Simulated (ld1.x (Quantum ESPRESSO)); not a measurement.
# Pseudopotential generation for gallium: RRKJ, LDA (PZ)

Task: generate the file, and judge it by its errors in other configurations, its logarithmic derivatives, its ghosts and its cutoff.

Program: ld1.x (Quantum ESPRESSO) 7.5. Reference atom: LDA (PZ), fully relativistic, spherical and spin-unpolarised. All values are calculated.

**1. Settings**

Typed settings, in words:

```
element                 : gallium (Ga, Z = 31)
type                    : norm-conserving RRKJ (Kleinman–Bylander form)
frozen core             : [Ar]
valence charge          : 13
reference configuration : 3d10 4s2 4p1
partial waves           : 4p (bound): rc 2.55 bohr; 3d (bound): rc 0.60 bohr; 4s (bound): rc 1.35 bohr
local potential         : the s channel
core correction         : Bessel-smoothed model core, default radius (core density twice the valence density)
```

An earlier all-electron run gives the scale for the radii.

All-electron outer shells of the reference configuration (LDA (PZ), scalar-relativistic, ld1.x):

```csv
shell,level (eV),outermost node (bohr),outermost maximum (bohr)
3s,-147.43,0.27,0.56
3p,-98.65,0.24,0.56
3d,-19.40,–,0.53
4s,-9.17,0.81,1.87
4p,-2.74,0.87,2.53
```

**2. Generation**

Contents of Ga.in:

```
 &input
   title='Ga', zed=31., rel=2, dft='PZ', iswitch=3,
   config='[Ar] 3d10 4s2 4p1', rel_dist='average',
   nld=5, rlderiv=2.75, eminld=-3.0, emaxld=5.0, deld=0.02
 /
 &inputp
   pseudotype=2, tm=.false., rho0=0.01, lloc=0,
   nlcc=.true., new_core_ps=.true.,
   file_pseudopw='Ga.UPF', file_wfcaegen='ae.wfc', file_wfcncgen='nc.wfc', file_beta='beta', file_chi='chi'
 /
3
4P  2  1   1.00   0.00  2.55  2.55  0.0
3D  3  2  10.00   0.00  0.60  0.60  0.0
4S  1  0   2.00   0.00  1.35  1.35  0.0
 &test
   configts(1)='3d10 4s2 4p1'
 /
```

Started as:

```
$ ld1.x < Ga.in > Ga.out
```

The output, Ga.out (without the banner and most projector matrices):

```text
     Program LD1 v.7.5
     --------------------------- All-electron run ----------------------------

     Ga
     dirac relativistic calculation

     atomic number is 31.00
     dft =PZ   lsd =0 sic =0 latt =0  beta=0.20 tr2=1.0E-14
     Exchange-correlation= PZ
                           (   1   1   0   0   0   0   0)
     mesh =1205 r(mesh) = 101.09016 a.u. xmin = -7.00 dx = 0.01250
     1 Ry =  13.60569312 eV, c = 137.03599908

     n l j   nl                  e(Ry)          e(Ha)          e(eV)
     Spin orbit split results
     1 0 0.5 1S 1( 2.00)      -750.2589      -375.1294    -10207.7918
     2 0 0.5 2S 1( 2.00)       -92.5777       -46.2888     -1259.5836
     2 1 0.5 2P 1( 2.00)       -82.0483       -41.0241     -1116.3240
     2 1 1.5 2P 1( 4.00)       -80.0201       -40.0101     -1088.7291
     3 0 0.5 3S 1( 2.00)       -10.8325        -5.4163      -147.3841
     3 1 0.5 3P 1( 2.00)        -7.4290        -3.7145      -101.0769
     3 1 1.5 3P 1( 4.00)        -7.1615        -3.5807       -97.4368
     3 2 1.5 3D 1( 4.00)        -1.4461        -0.7230       -19.6750
     3 2 2.5 3D 1( 6.00)        -1.4120        -0.7060       -19.2118
     4 0 0.5 4S 1( 2.00)        -0.6742        -0.3371        -9.1731
     4 1 0.5 4P 1( 0.33)        -0.2073        -0.1036        -2.8204
     4 1 1.5 4P 1( 0.67)        -0.1983        -0.0992        -2.6985
     Averaged results
     1 0     1S 1( 2.00)      -750.2589      -375.1294    -10207.7918
     2 0     2S 1( 2.00)       -92.5777       -46.2888     -1259.5836
     2 1     2P 1( 6.00)       -80.6962       -40.3481     -1097.9274
     3 0     3S 1( 2.00)       -10.8325        -5.4163      -147.3841
     3 1     3P 1( 6.00)        -7.2507        -3.6253       -98.6502
     3 2     3D 1(10.00)        -1.4257        -0.7128       -19.3970
     4 0     4S 1( 2.00)        -0.6742        -0.3371        -9.1731
     4 1     4P 1( 1.00)        -0.2013        -0.1007        -2.7391

     final scf error:  5.8E-15 reached in  26 iterations

     Etot =   -3882.398150 Ry,   -1941.199075 Ha,  -52822.717810 eV

     Ekin =    3957.995042 Ry,    1978.997521 Ha,   53851.265918 eV
     Encl =   -9373.786805 Ry,   -4686.893403 Ha, -127536.866670 eV
     Eh   =    1678.729257 Ry,     839.364628 Ha,   22840.275104 eV
     Exc  =    -145.335643 Ry,     -72.667822 Ha,   -1977.392162 eV

     normalization and overlap integrals

     s(1S/1S) =  1.000000  <r> =   0.0487  <r2> =    0.0032  r(max) =   0.0319
     s(2S/2S) =  1.000000  <r> =   0.2180  <r2> =    0.0561  r(max) =   0.1833
     s(2P/2P) =  1.000000  <r> =   0.1885  <r2> =    0.0436  r(max) =   0.1446
     s(2P/2P) =  1.000000  <r> =   0.1920  <r2> =    0.0452  r(max) =   0.1482
     s(3S/3S) =  1.000000  <r> =   0.6530  <r2> =    0.4928  r(max) =   0.5647
     s(3P/3P) =  1.000000  <r> =   0.6726  <r2> =    0.5343  r(max) =   0.5647
     s(3P/3P) =  1.000000  <r> =   0.6835  <r2> =    0.5518  r(max) =   0.5718
     s(3D/3D) =  1.000000  <r> =   0.8074  <r2> =    0.8561  r(max) =   0.5305
     s(3D/3D) =  1.000000  <r> =   0.8139  <r2> =    0.8707  r(max) =   0.5305
     s(4S/4S) =  1.000000  <r> =   2.3306  <r2> =    6.3266  r(max) =   1.8748
     s(4P/4P) =  1.000000  <r> =   3.3286  <r2> =   13.3733  r(max) =   2.4993
     s(4P/4P) =  1.000000  <r> =   3.3961  <r2> =   13.9209  r(max) =   2.5307

     ------------------------ End of All-electron run ------------------------

     --------------------- Generating NC pseudopotential ---------------------

      Generating local pot.: lloc=0, matching radius rcloc =   1.3500

      Computing core charge for nlcc:

       r > 0.31 : true rho core
      Core charge pseudized with two Bessel functions
      Integrated core pseudo-charge :  14.62

     Fully relativistic calculation: |psi|^2

     Wfc 4P LC norm =  0.99997452 SC norm =  0.00002536 missing  0.00000012

     Wfc 4P LC norm =  0.99997552 SC norm =  0.00002092 missing  0.00000357

     Wfc 3D LC norm =  0.99965284 SC norm =  0.00034716 missing  0.00000001

     Wfc 3D LC norm =  0.99965666 SC norm =  0.00034327 missing  0.00000007

      Wfc   4P  rcut= 2.563  Estimated cut-off energy=       26.48 Ry
      This function has    0 nodes for 0 < r <    2.563

      Wfc   4P  rcut= 2.563  Estimated cut-off energy=       26.45 Ry
      This function has    0 nodes for 0 < r <    2.563

      Wfc   3D  rcut= 0.601  Estimated cut-off energy=      637.82 Ry
      This function has    0 nodes for 0 < r <    0.601

      Wfc   3D  rcut= 0.601  Estimated cut-off energy=      637.70 Ry
      This function has    0 nodes for 0 < r <    0.601

     ------------------- End of pseudopotential generation -------------------

     [... the all-electron block is printed once more ...]


     Computing logarithmic derivative in   2.74500
     Computing logarithmic derivative in   2.74500
     Computing the partial wave expansion
       no projector for channel:   0
     R is outside the sphere for l=    1 j= 0.50
     R is outside the sphere for l=    1 j= 1.50
     R is outside the sphere for l=    2 j= 1.50
     R is outside the sphere for l=    2 j= 2.50

     ---------------------- Testing the pseudopotential ----------------------

     Ga
     dirac relativistic calculation

     atomic number is 31.00   valence charge is 13.00
     dft =PZ   lsd =0 sic =0 latt =0  beta=0.20 tr2=1.0E-14
     mesh =1205 r(mesh) = 101.09016 xmin = -7.00 dx = 0.01250

     n l  j  nl             e AE (Ry)       e PS (Ry)    De AE-PS (Ry)
     3 2 1.5 3D   1( 4.00)       -1.44608       -1.44608       -0.00000
     3 2 2.5 3D   1( 6.00)       -1.41204       -1.41205        0.00001
     1 0 0.5 4S   1( 2.00)       -0.67421       -0.67420       -0.00001
     2 1 0.5 4P   1( 0.33)       -0.20729       -0.20729       -0.00000
     2 1 1.5 4P   1( 0.67)       -0.19833       -0.19833        0.00000

     eps = 1.3E-15  iter = 12

     Etot =   -3882.398150 Ry,   -1941.199075 Ha,  -52822.717810 eV
     Etotps =  -215.487026 Ry,    -107.743513 Ha,   -2931.850342 eV

     Ekin =     247.876944 Ry,     123.938472 Ha,    3372.537632 eV
     Encl =    -266.337041 Ry,    -133.168521 Ha,   -3623.700048 eV
     Ehrt =     144.889575 Ry,      72.444787 Ha,    1971.323089 eV
     Ecxc =     -88.669943 Ry,     -44.334972 Ha,   -1206.416035 eV
     (Ecc =     -57.980218 Ry,     -28.990109 Ha,    -788.861048 eV)
     Epseu=    -253.246560 Ry,    -126.623280 Ha,   -3445.594980 eV

     ---------------------- End of pseudopotential test ----------------------
```

Wall time 7.1 s (1 thread, shared host). This counts the later configuration tests of the new file too.

[end of part 1 of 2]
